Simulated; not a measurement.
# Zr2VSe3: what a guessed cell relaxes into, part 2 of 4

The task: take a trial cell of Zr2VSe3 to zero force and stress.

DFT PBE, scalar-relativistic, plane waves, PAW.

## (3) Coarse relaxation

The input, input.yaml:

```yaml
crystal:
  lattice:
    - [-2.87516343, 2.87516343, 4.29950698]
    - [2.87516343, -2.87516343, 4.29950698]
    - [2.87516343, 2.87516343, -4.29950698]
  atoms:
    - { symbol: Zr, position: [0.70266368, 0.70266368, 0.0] }
    - { symbol: Zr, position: [0.29733632, 0.29733632, 0.0] }
    - { symbol: V, position: [0.0, 0.0, 0.0], spin: 2.0 }
    - { symbol: Se, position: [0.5, 0.0, 0.5] }
    - { symbol: Se, position: [0.0, 0.5, 0.5] }
    - { symbol: Se, position: [0.5, 0.5, 0.0] }
basis:
  ecutwfc: 420
kpoints:
  mp_grid: { grid: [4, 4, 4] }
hamiltonian:
  xc: pbe
scf:
  occupations: { method: gaussian, width: 0.1 }
  lower_state_search: "off"
output:
  forces: true
  stress: true
  eigenvalues: true
  populations: true
magnetization:
  spin_polarized: true
relax:
  adjacent_minimum: "off"
  f_tol: 0.04
  max_steps: 70
  cell: { stress_tol: 0.4 }
```

On the command line:

```
> dft run input.yaml --threads 1 --pin off --max-ram 2560MiB --backend cpu --events-out ev --progress --plain --runs-dir out
```

Log:

```text
Warning: RAYON_NUM_THREADS=1 ignored (pool sized by the plan → 1); use --threads N
Engine: dft, x86_64-unknown-linux-gnu
Pseudopotentials: kind: paw
Pseudopotential: Zr, paw, valence charge 12, recommended cutoff 420 eV (normal), Zr.paw
Pseudopotential: V, paw, valence charge 13, recommended cutoff 420 eV (normal), V.paw
Pseudopotential: Se, paw, valence charge 16, recommended cutoff 420 eV (normal), Se.paw
Functional definition: PBE
  parameter kappa = 0.804
  parameter beta = 0.06672455060314922
  exchange = pbe_x(kappa = kappa, mu = beta*pi^2/3)
  correlation = pbe_c(beta = beta)
Crystal: 6 atoms, lattice volume = 142.169 Å³
Basis set: ecut = 420 eV, 2783 PW (Γ), exchange–correlation on 80×80×80 points (8 copies of the dense FFT grid, shifted against one another)
Bands: 53, of which v1, the nominal top of the filled ones, is band 43 counted from 1 (42 counted from 0)
Symmetry: 16 space group operations
Space group: I4/mmm (ITA 139), of the structure as read, at distance tolerance 5.2e-5 Å
Magnetic group: BNS 139.531 (UNI 1191), of the structure as read, at distance tolerance 5.2e-5 Å
k-points: 13 of 64
Non-local potential: Zr, projectors of the file, l = 0: 3, l = 1: 2, l = 2: 2, l = 3: 2
Non-local potential: V, projectors of the file, l = 0: 3, l = 1: 2, l = 2: 3, l = 3: 1
Non-local potential: Se, projectors of the file, l = 0: 2, l = 1: 2, l = 2: 3, l = 3: 1
PAW form: soft (Blöchl's): semilocal exchange-correlation on the pseudo side does not see the compensation charge
PAW one-centre angular grid: Zr, 590 points (default); XC on 64 Gauss nodes
PAW one-centre angular grid: V, 590 points (default); XC on 64 Gauss nodes
PAW one-centre angular grid: Se, 590 points (default); XC on 64 Gauss nodes
Initial density: superposition of atomic densities (chi_scale 0.1, normalization cell, long waves kept (reshape's long-wave potential 0.00 eV rms))
Starting moments: Σ|m| = 2 μB on 1 of 6 sites
Initial wavefunctions: pseudopotential atomic-orbital guess
Functional: x = pbe(κ = 0.804, μ = 0.2195149727645171), c = pbe(β = 0.06672455060314922)
SCF iter   1: F=—  HF=-27678.510749 eV  |F-HF|=—  |Δ(HF+E_count)|=         —  Δρ=9.33e-2 (↑9.33e-2 ↓7.33e-2)  dr2=8.89e1  dr2_m=3.47e-1  M=2.914 μB ∫|m|=3.036 μB  β_m=1.00  ethr=3.10e-3  ⟨swp⟩=5.9  Hψ=4890  notcnv=0
preconditioner: auto → Kerker (q_TF=auto, 2.504 Å⁻¹)  [metal: Δε(μ)=0.013 eV  Ē_g=5.764 eV  σ=0.100 eV  W_gap=0.07  n_scr=34 (ndim 8)  ℏωp=17.3 eV  f_vac=0.000  D(μ)=9.72/eV (n_scr^D=112)]
spin=Collinear: Kerker preconditioning applied to the charge; magnetization (m = ρ↑ − ρ↓) channel mixes plain (no charge-response kernel on spin).
SCF iter   2: F=—  HF=-27669.759784 eV  |F-HF|=—  |Δ(HF+E_count)|=    8.75e0  Δρ=8.62e-2 (↑8.62e-2 ↓4.31e-2)  dr2=3.88e1  dr2_m=1.63e0  M=1.075 μB ∫|m|=1.520 μB  β_m=0.30  ethr=3.10e-3  ⟨swp⟩=3.1  Hψ=3053  notcnv=0  defer=70
SCF iter   3: F=—  HF=-27667.502144 eV  |F-HF|=—  |Δ(HF+E_count)|=    2.26e0  Δρ=6.60e-2 (↑6.60e-2 ↓4.22e-2)  dr2=3.14e1  dr2_m=2.55e-1  M=2.275 μB ∫|m|=2.942 μB  β_m=1.00  ethr=3.10e-3  ⟨swp⟩=3.1  Hψ=2911  notcnv=0  defer=65
SCF iter   4: F=—  HF=-27665.168207 eV  |F-HF|=—  |Δ(HF+E_count)|=    2.33e0  Δρ=1.45e-2 (↑1.45e-2 ↓1.27e-2)  dr2=1.64e0  dr2_m=2.42e-2  M=2.026 μB ∫|m|=3.046 μB  β_m=1.00  ethr=3.10e-3  ⟨swp⟩=3.1  Hψ=2685  notcnv=0  defer=44
SCF iter   5: F=—  HF=-27665.021550 eV  |F-HF|=—  |Δ(HF+E_count)|=   1.47e-1  Δρ=1.84e-2 (↑1.84e-2 ↓7.16e-3)  dr2=1.18e0  dr2_m=6.92e-2  M=1.622 μB ∫|m|=2.993 μB  β_m=0.30  ethr=1.93e-3  ⟨swp⟩=3.0  Hψ=2715  notcnv=0  defer=52
SCF iter   6: F=—  HF=-27664.908454 eV  |F-HF|=—  |Δ(HF+E_count)|=   1.13e-1  Δρ=3.81e-3 (↑3.81e-3 ↓3.53e-3)  dr2=3.72e-2  dr2_m=9.14e-3  M=1.824 μB ∫|m|=3.292 μB  β_m=1.00  ethr=1.38e-3  ⟨swp⟩=2.3  Hψ=1728  notcnv=0  defer=54
SCF iter   7: F=—  HF=-27664.919030 eV  |F-HF|=—  |Δ(HF+E_count)|=   1.06e-2  Δρ=2.62e-3 (↑2.62e-3 ↓2.55e-3)  dr2=1.96e-2  dr2_m=5.86e-3  M=1.693 μB ∫|m|=3.550 μB  β_m=1.00  ethr=4.38e-5  ⟨swp⟩=2.0  Hψ=2541  notcnv=0  defer=53
SCF iter   8: F=—  HF=-27664.928819 eV  |F-HF|=—  |Δ(HF+E_count)|=   9.79e-3  Δρ=2.16e-3 (↑2.16e-3 ↓1.29e-3)  dr2=8.02e-3  dr2_m=2.98e-3  M=1.565 μB ∫|m|=3.759 μB  β_m=1.00  ethr=2.30e-5  ⟨swp⟩=2.0  Hψ=2411  notcnv=0  defer=51
SCF iter   9: F=—  HF=-27664.936262 eV  |F-HF|=—  |Δ(HF+E_count)|=   7.44e-3  Δρ=1.80e-3 (↑1.80e-3 ↓1.03e-3)  dr2=7.01e-3  dr2_m=2.01e-3  M=1.431 μB ∫|m|=3.940 μB  β_m=0.30  ethr=9.44e-6  ⟨swp⟩=2.2  Hψ=2132  notcnv=0  defer=51
Mixer restart at iter 9: flushing history
spin-set hold released at iteration 9 (site moments contracting): the magnetisation degrees of freedom join the quasi-Newton model from the next iteration; the mixer history was flushed
SCF iter  10: F=—  HF=-27664.940616 eV  |F-HF|=—  |Δ(HF+E_count)|=   4.35e-3  Δρ=1.30e-3 (↑1.11e-3 ↓1.30e-3)  dr2=2.15e-3  dr2_m=1.40e-3  M=1.370 μB ∫|m|=3.959 μB  β_m=0.42  ethr=8.25e-6  ⟨swp⟩=1.6  Hψ=1380  notcnv=0  defer=51
SCF iter  11: F=—  HF=-27664.945601 eV  |F-HF|=—  |Δ(HF+E_count)|=   4.98e-3  Δρ=3.60e-3 (↑3.60e-3 ↓8.13e-4)  dr2=3.08e-2  dr2_m=5.10e-3  M=1.359 μB ∫|m|=4.098 μB  β_m=0.17  ethr=2.53e-6  ⟨swp⟩=2.0  Hψ=2208  notcnv=0  defer=51  recentre
SCF iter  12: F=—  HF=-27664.945230 eV  |F-HF|=—  |Δ(HF+E_count)|=   3.71e-4  Δρ=1.17e-3 (↑9.63e-4 ↓1.17e-3)  dr2=7.92e-4  dr2_m=1.28e-3  M=1.310 μB ∫|m|=4.054 μB  β_m=0.15  ethr=2.53e-6  ⟨swp⟩=2.0  Hψ=1980  notcnv=0  defer=51
SCF iter  13: F=—  HF=-27664.950231 eV  |F-HF|=—  |Δ(HF+E_count)|=   5.00e-3  Δρ=9.44e-4 (↑8.21e-4 ↓9.44e-4)  dr2=4.23e-4  dr2_m=9.11e-4  M=1.219 μB ∫|m|=4.181 μB  β_m=0.31  ethr=9.32e-7  ⟨swp⟩=2.0  Hψ=2334  notcnv=0  defer=50
SCF iter  14: F=—  HF=-27664.956371 eV  |F-HF|=—  |Δ(HF+E_count)|=   6.14e-3  Δρ=3.18e-4 (↑3.18e-4 ↓1.86e-4)  dr2=2.33e-4  dr2_m=6.28e-5  M=1.037 μB ∫|m|=4.438 μB  β_m=0.50  ethr=4.98e-7  ⟨swp⟩=3.1  Hψ=2771  notcnv=0  defer=50
SCF iter  15: F=—  HF=-27664.956721 eV  |F-HF|=—  |Δ(HF+E_count)|=   3.50e-4  Δρ=1.53e-4 (↑1.53e-4 ↓1.39e-4)  dr2=8.67e-5  dr2_m=1.59e-5  M=1.005 μB ∫|m|=4.477 μB  β_m=0.75  ethr=2.74e-7  ⟨swp⟩=2.0  Hψ=1919  notcnv=0  defer=50
SCF iter  16: F=—  HF=-27664.956799 eV  |F-HF|=—  |Δ(HF+E_count)|=   7.87e-5  Δρ=1.63e-4 (↑1.63e-4 ↓8.53e-5)  dr2=9.63e-5  dr2_m=1.02e-5  M=0.992 μB ∫|m|=4.480 μB  β_m=0.75  ethr=1.02e-7  ⟨swp⟩=2.0  Hψ=1871  notcnv=0  defer=50
SCF iter  17: F=—  HF=-27664.956822 eV  |F-HF|=—  |Δ(HF+E_count)|=   2.21e-5  Δρ=7.60e-5 (↑7.60e-5 ↓1.58e-5)  dr2=1.27e-5  dr2_m=2.37e-6  M=0.980 μB ∫|m|=4.499 μB  β_m=0.87  ethr=1.02e-7  ⟨swp⟩=2.0  Hψ=1657  notcnv=0  defer=50
SCF iter  18: F=—  HF=-27664.956822 eV  |F-HF|=—  |Δ(HF+E_count)|=   1.04e-7  Δρ=1.59e-5 (↑1.59e-5 ↓4.50e-6)  dr2=7.22e-7  dr2_m=1.08e-7  M=0.979 μB ∫|m|=4.500 μB  β_m=0.94  ethr=1.49e-8  ⟨swp⟩=1.9  Hψ=1432  notcnv=0  defer=50
iter 19 did not close the SCF: its close was put off until two iterations running show no level that it waits for move by more than its bar (scf_convergence_deferred on its scf_iter line)
SCF iter  19: F=-27664.956822 eV  HF=-27664.956822 eV  |F-HF|=1.90e-8  |Δ(HF+E_count)|=   5.04e-8  Δρ=2.46e-6 (↑2.46e-6 ↓1.75e-6)  dr2=3.93e-8  dr2_m=1.90e-9  M=0.980 μB ∫|m|=4.499 μB  β_m=0.97  ethr=1.18e-10  ⟨swp⟩=9.8  Hψ=5955  notcnv=0
iter 20 did not close the SCF: its close was put off until two iterations running show no level that it waits for move by more than its bar (scf_convergence_deferred on its scf_iter line)
SCF iter  20: F=-27664.956822 eV  HF=-27664.956822 eV  |F-HF|=1.03e-8  |Δ(HF+E_count)|=   5.90e-9  Δρ=1.88e-6 (↑1.88e-6 ↓1.16e-6)  dr2=1.53e-8  dr2_m=1.50e-9  M=0.980 μB ∫|m|=4.499 μB  β_m=0.89  ethr=4.62e-11  ⟨swp⟩=2.0  Hψ=4262  notcnv=0
SCF iter  21: F=-27664.956822 eV  HF=-27664.956822 eV  |F-HF|=4.23e-9  |Δ(HF+E_count)|=   1.24e-9  Δρ=1.15e-6 (↑1.15e-6 ↓5.84e-7)  dr2=5.40e-9  dr2_m=4.35e-10  M=0.979 μB ∫|m|=4.499 μB  ethr=1.80e-11  ⟨swp⟩=1.5  Hψ=3897  notcnv=0
SCF 1 converged in 21 iterations: F = -27664.956822 eV  dr2 = 5.40e-9
relax step   1: F+E_penalty+E_count = -27664.95682167 eV  Δ(F+E_penalty+E_count) = +0.000e0 eV  max|allowed force component| = 3.906e1 eV/Å  Δτ_max = 0.0000 Å  P = +48.787 GPa  Ω = 142.169 Å³  (21 SCF iters, dr2 threshold 1.00e-7 eV, accepted)
[... from here on, the SCF cycles and remarks between the steps are left out ...]
relax step   2: F+E_penalty+E_count = -27677.42925415 eV  Δ(F+E_penalty+E_count) = -1.247e1 eV  max|allowed force component| = 1.469e1 eV/Å  Δτ_max = 0.1952 Å  P = +19.210 GPa  Ω = 145.613 Å³  energy of the carried Pulay correction = -1.211e-3 eV  (17 SCF iters, dr2 threshold 6.00e-7 eV, accepted)
relax step   3: F+E_penalty+E_count = -27681.69692656 eV  Δ(F+E_penalty+E_count) = -4.268e0 eV  max|allowed force component| = 6.394e0 eV/Å  Δτ_max = 0.0845 Å  P = +11.162 GPa  Ω = 137.744 Å³  energy of the carried Pulay correction = +1.600e-3 eV  (13 SCF iters, dr2 threshold 6.00e-7 eV, accepted)
relax step   4: F+E_penalty+E_count = -27683.41481474 eV  Δ(F+E_penalty+E_count) = -1.718e0 eV  max|allowed force component| = 2.869e0 eV/Å  Δτ_max = 0.0569 Å  P = +5.272 GPa  Ω = 137.123 Å³  energy of the carried Pulay correction = +1.828e-3 eV  (15 SCF iters, dr2 threshold 6.00e-7 eV, accepted)
relax step   5: F+E_penalty+E_count = -27684.16766127 eV  Δ(F+E_penalty+E_count) = -7.528e-1 eV  max|allowed force component| = 1.372e0 eV/Å  Δτ_max = 0.0503 Å  P = +5.301 GPa  Ω = 130.835 Å³  energy of the carried Pulay correction = +4.201e-3 eV  (13 SCF iters, dr2 threshold 6.00e-7 eV, accepted)
relax step   6: F+E_penalty+E_count = -27684.43507318 eV  Δ(F+E_penalty+E_count) = -2.674e-1 eV  max|allowed force component| = 5.078e-1 eV/Å  Δτ_max = 0.0448 Å  P = -1.529 GPa  Ω = 140.909 Å³  energy of the carried Pulay correction = +4.501e-4 eV  (12 SCF iters, dr2 threshold 6.00e-7 eV, accepted)
relax step   7: F+E_penalty+E_count = -27684.49750069 eV  Δ(F+E_penalty+E_count) = -6.243e-2 eV  max|allowed force component| = 9.828e-2 eV/Å  Δτ_max = 0.0451 Å  P = +0.052 GPa  Ω = 137.298 Å³  energy of the carried Pulay correction = +1.764e-3 eV  (12 SCF iters, dr2 threshold 6.00e-7 eV, accepted)
relax step   8: F+E_penalty+E_count = -27684.50510280 eV  Δ(F+E_penalty+E_count) = -7.602e-3 eV  max|allowed force component| = 9.109e-2 eV/Å  Δτ_max = 0.0100 Å  P = +0.068 GPa  Ω = 137.213 Å³  energy of the carried Pulay correction = +1.795e-3 eV  (10 SCF iters, dr2 threshold 6.00e-7 eV, accepted)
relax step   9: F+E_penalty+E_count = -27684.50869342 eV  Δ(F+E_penalty+E_count) = -3.591e-3 eV  max|allowed force component| = 1.833e-2 eV/Å  Δτ_max = 0.0190 Å  P = -0.052 GPa  Ω = 137.355 Å³  energy of the carried Pulay correction = +1.742e-3 eV  (10 SCF iters, dr2 threshold 5.19e-7 eV, accepted)
relax step  10: F+E_penalty+E_count = -27684.54182337 eV  Δ(F+E_penalty+E_count) = -3.313e-2 eV  max|allowed force component| = 4.951e-2 eV/Å  Δτ_max = 0.0000 Å  P = +0.278 GPa  Ω = 137.355 Å³  stress off target by 7.98e-1 GPa  SCF on the basis re-selected at this cell (its energy is not comparable with the rows above)  (9 SCF iters)
relax step  11: F+E_penalty+E_count = -27684.54376770 eV  Δ(F+E_penalty+E_count) = -1.944e-3 eV  max|allowed force component| = 3.099e-3 eV/Å  Δτ_max = 0.0025 Å  P = +0.013 GPa  Ω = 137.903 Å³  energy of the carried Pulay correction = -6.897e-5 eV  (9 SCF iters, dr2 threshold 6.00e-7 eV, accepted)
relax step  12: F+E_penalty+E_count = -27684.54382025 eV  Δ(F+E_penalty+E_count) = -5.255e-5 eV  max|allowed force component| = 3.255e-3 eV/Å  Δτ_max = 0.0000 Å  P = +0.013 GPa  Ω = 137.903 Å³  stress off target by 4.94e-2 GPa  SCF on the basis re-selected at this cell (its energy is not comparable with the rows above)  (4 SCF iters)
basis re-selected at this cell: Δ(F+E_penalty+E_count) = -5.255e-5 eV, ΔP = +0.000 GPa vs the last step (what re-selecting the basis moved, of the pressure what is left beyond the Pulay correction that the steps carried, after the strain that the cell walked since its last selection, with what the two solves' SCF thresholds leave and, on support functions, any second-order correction that the steps lacked; it is no measure of the basis error at this ecutwfc). This SCF's stress stands 4.94e-2 GPa from its target on what of the cell is left free (relax.cell.stress_tol is 4.00e-1 GPa) and its largest allowed force component is 3.25e-3 eV/Å (relax.f_tol is 4.00e-2 eV/Å): within both
SCF converged after 4 iterations
Magnetization: 0.6933 μB (42.8467 up, 42.1533 down)
Absolute magnetization: 1.4070 μB (∫|ρ↑−ρ↓|, with the PAW one-centre terms)
Spin contamination: 0.2667 ħ² per cell (⟨S²⟩ above its minimum at these occupations)
Per-site moments (μB) at R_I (Å): [(-0.07500484814894864, 1.0302116482229882), (-0.07500484814894887, 1.0302116482229886), (0.7986932119039519, 1.0302116482229882), (-0.008311726040108918, 1.0578635832369103), (-0.008311726040109152, 1.0578635832369103), (0.05328924710958403, 1.0578635832369105)]
Free energy (F): -27684.543820 eV
Harris-Foulkes:  -27684.543820 eV  (|F-HF|=4.74e-9)
Internal energy: -27684.517010 eV  (E = F + TS)
E sigma→0 (E₀):  -27684.530415 eV
Entropy (-TS):   -0.026811 eV (-4.468 meV/atom)
Fermi energy:    11.689146 eV
--- Per-component energies (eV) ---
  E_band       = -1529.318726
  E_kinetic    = 1355.154827
  E_local      = -10707.384121  (includes V_loc(G=0)·N_el)
  E_nonlocal   = -1660.387159
  E_hartree    = 5016.616869
  E_xc         = -762.933823
  E_vxc        = -837.378088  (∫ρ·V_xc dr)
  E_paw        = -12761.157315  (= ΣΔE_a)
  E_vpaw       = 287.441568  (= ΣTr[D̂ρ^β])
  E_aug_tail   = -0.001437  (compensation charges beyond the density's cutoff)
  E_ewald      = -8164.424850
  E_smearing   = -0.026811  (= −TS)
  E_closure    = 0.000000  (closes the sum)
  Σ components = -27684.543820   (vs F -27684.543820, Δ=0.00e0)
--- Forces (eV/Å), atoms counted from 1 ---
  atom   1  Zr    -0.00000000    -0.00000000    -0.00325496
  atom   2  Zr    -0.00000000    -0.00000000     0.00325496
  atom   3  V      0.00000000    -0.00000000    -0.00000000
  atom   4  Se    -0.00000000    -0.00000000    -0.00000000
  atom   5  Se    -0.00000000     0.00000000     0.00000000
  atom   6  Se    -0.00000000     0.00000000    -0.00000000
  max |Σ_I F_I| component: 1.04e-17 eV/Å
--- Stress (GPa, compression-positive) ---
       -0.004944       0.000000      -0.000000
        0.000000      -0.004944       0.000000
       -0.000000      -0.000000       0.049352
  P = ⅓ Tr σ = 0.0132 GPa (0.132 kbar)
--- Band table (eV; the first three rows and the last of 26) ---
  k-point 0 ↑: bands = ["-52.4415", "-37.8984", "-37.8826", "-37.6169", "-37.5990", "-37.5030", "-37.4785", "-37.4782", "-37.4782", "-37.4562", "-37.4562", "-37.4254", "-37.4248", "-37.4174", "-37.3373", "-37.3370", "-37.3316", "-37.3316", "-26.5771", "-26.5771", "-26.0167", "-15.9827", "-15.9404", "-15.9404", "-15.9391", "-15.8141", "-15.8141", "-5.0164", "-2.1376", "-0.0996", "3.8417", "3.8417", "5.8274", "7.9574", "8.1655", "8.1655", "9.0501", "9.1028", "10.0120", "10.2454", "10.5188", "10.5188", "11.6140", "12.1568", "12.6346", "12.7177", "12.7177", "12.8728", "12.8728", "13.2934", "14.1752", "14.8238", "14.8823"]
[... 3 lines left out ...]
--- Relaxed structure (10 steps of the walk, 10 accepted, 2 SCFs on fresh bases) ---
  F+E_penalty+E_count = -27684.54382025 eV   max|allowed force component| = 3.255e-3 eV/Å   (the final SCF, on the basis selected at the relaxed cell)
  cell:  # Å, volume = 137.9025 Å³
    - [-2.564517777544025, 2.564517777544025, 5.242044703247207]
    - [2.564517777544025, -2.564517777544025, 5.242044703247207]
    - [2.564517777544025, 2.564517777544025, -5.242044703247207]
  atoms:
    - { symbol: Zr, position: [0.7617835286654648, 0.7617835286654648, -1.4262215275831746e-34] }
    - { symbol: Zr, position: [0.23821647133453525, 0.23821647133453525, -4.281352926475727e-34] }
    - { symbol: V, position: [1.6138812975964112e-18, 1.6138812975964112e-18, -8.418923049578629e-35] }
    - { symbol: Se, position: [0.49999999999999994, 1.613881297596413e-18, 0.49999999999999994] }
    - { symbol: Se, position: [1.6138812975964127e-18, 0.49999999999999994, 0.49999999999999994] }
    - { symbol: Se, position: [0.5, 0.5, 3.0898285327585352e-34] }
--- Löwdin populations: 6 sites ---
  site symbol       q [e]    m [muB]
     0     Zr     11.7581    -0.1782
     1     Zr     11.7581    -0.1782
     2      V     12.7438     0.9962
     3     Se     16.1656    -0.0121
     4     Se     16.1656    -0.0121
     5     Se     15.9527     0.0645
  spilling = 0.005366 (of n_electrons = 85.000000)
```

Wall time 11 min (1 thread of Intel Xeon at 2.50GHz (Skylake/Cascade Lake), shared host); peak memory 0.6 GiB.

Step by step:

```
step  energy from step 1 (eV/cell)  largest force component (eV/Å)  pressure (GPa)  volume (Å³)
   1                        0.0000                         39.0577           48.79       142.17
   2                      -12.4724                         14.6908           19.21       145.61
   3                      -16.7401                          6.3939           11.16       137.74
   4                      -18.4580                          2.8689            5.27       137.12
   5                      -19.2108                          1.3722            5.30       130.84
   6                      -19.4783                          0.5078           -1.53       140.91
   7                      -19.5407                          0.0983            0.05       137.30
   8                      -19.5483                          0.0911            0.07       137.21
   9                      -19.5519                          0.0183           -0.05       137.36
  10                      -19.5850                          0.0495            0.28       137.36
  11                      -19.5869                          0.0031            0.01       137.90
  12                      -19.5870                          0.0033            0.01       137.90
```

Step 1 is the start. Steps 10, 12 each repeat the geometry before them on a plane-wave basis chosen anew, so the energy can jump there without any move.

Lengths and angles in the start's conventional setting:

|  | before | after | change |
| --- | --- | --- | --- |
| a (Å) | 5.750 | 5.129 | -10.8 % |
| b (Å) | 5.750 | 5.129 | -10.8 % |
| c (Å) | 8.599 | 10.484 | +21.9 % |
| volume (Å³/atom) | 23.69 | 22.98 | -3.0 % |
| shortest distance (Å) | 1.743 | 2.497 | +43.3 % |
| space group (0.01 Å) | I4/mmm | I4/mmm | same |

The run keeps the 16 symmetry operations of the start, so it could not have lowered the symmetry.

Site by site:

```
atom  moment in the atom's sphere (μB)  Löwdin electrons
 Zr1                             -0.08             11.76
 Zr2                             -0.08             11.76
  V3                              0.80             12.74
 Se4                             -0.01             16.17
 Se5                             -0.01             16.17
 Se6                              0.05             15.95
```

The Löwdin counts miss 0.46 of the 85 electrons, which the atomic orbitals do not span, so they are no charges.

(Part 2 of 4 ends here.)
